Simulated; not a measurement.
PtSe:

```
Pt Se
1.0
     0.00000    3.03745    3.03745
     3.03745    0.00000    3.03745
     3.03745    3.03745    0.00000
Pt Se
1 1
Direct
  0.00000 0.00000 0.00000
  0.25000 0.25000 0.25000
```

The cell comes from a database or a generator and needn't be the stable form of this composition.

| Quantity | Value |
| --- | --- |
| Program | unnamed code |
| Task | relaxation of cell and atoms |
| Functional | PBE0 |
| Potentials or basis | built-in PAW |
| Cutoff | 420 eV (not typed: the program's choice for these potentials) |
| k mesh | 4 × 4 × 4 |
| Occupations | fermi-dirac, width 0.05 eV |
| Spin | no spin polarisation |

At the start: volume 28.02 Å³/atom.

Q: Where does the relaxation end?

A: It ends after 5 steps and the volume is 22.23 Å³/atom (-20.7 %); space group F-43m (No. 216, to 0.05 Å).

The path:
| step | energy change (eV) | largest force (eV/Å) | volume (Å³) |
| --- | --- | --- | --- |
| 1 | 0.0000 | 0.0000 | 56.05 |
| 2 | -0.5573 | 0.0000 | 48.24 |
| 3 | -0.6547 | 0.0000 | 44.70 |
| 4 | -0.6553 | 0.0000 | 44.46 |
| 5 | -0.6528 | 0.0000 | 44.46 |

Final structure:
```
Pt Se
1.0
     0.00000    2.81186    2.81186
     2.81186    0.00000    2.81186
     2.81186    2.81186    0.00000
Pt Se
1 1
Direct
  0.00000 0.00000 0.00000
  0.25000 0.25000 0.25000
```

Caveat: the k mesh is coarse (spacing up to 0.45 Å⁻¹), so the values aren't converged, least of all with exact exchange; the volume moved by over 15 %; the plane-wave basis is chosen anew once the cell has moved, so the energies of steps on either side of that aren't comparable; the PAW data sets come from PBE, with cores solved anew for the run's functional, which leaves a small shift of forces and pressure.

A run of the PBE0 cell relaxation behind this (2 atoms in its input) needed 54 s on 2 threads of Arm Neoverse V2, with a peak memory of 0.82 GiB. Command: `dft run input.yaml --threads 2 --pin off --max-ram 5632MiB --backend cpu --events-out ev --progress --plain --runs-dir out`. The host was shared with other jobs. The program was a development build.
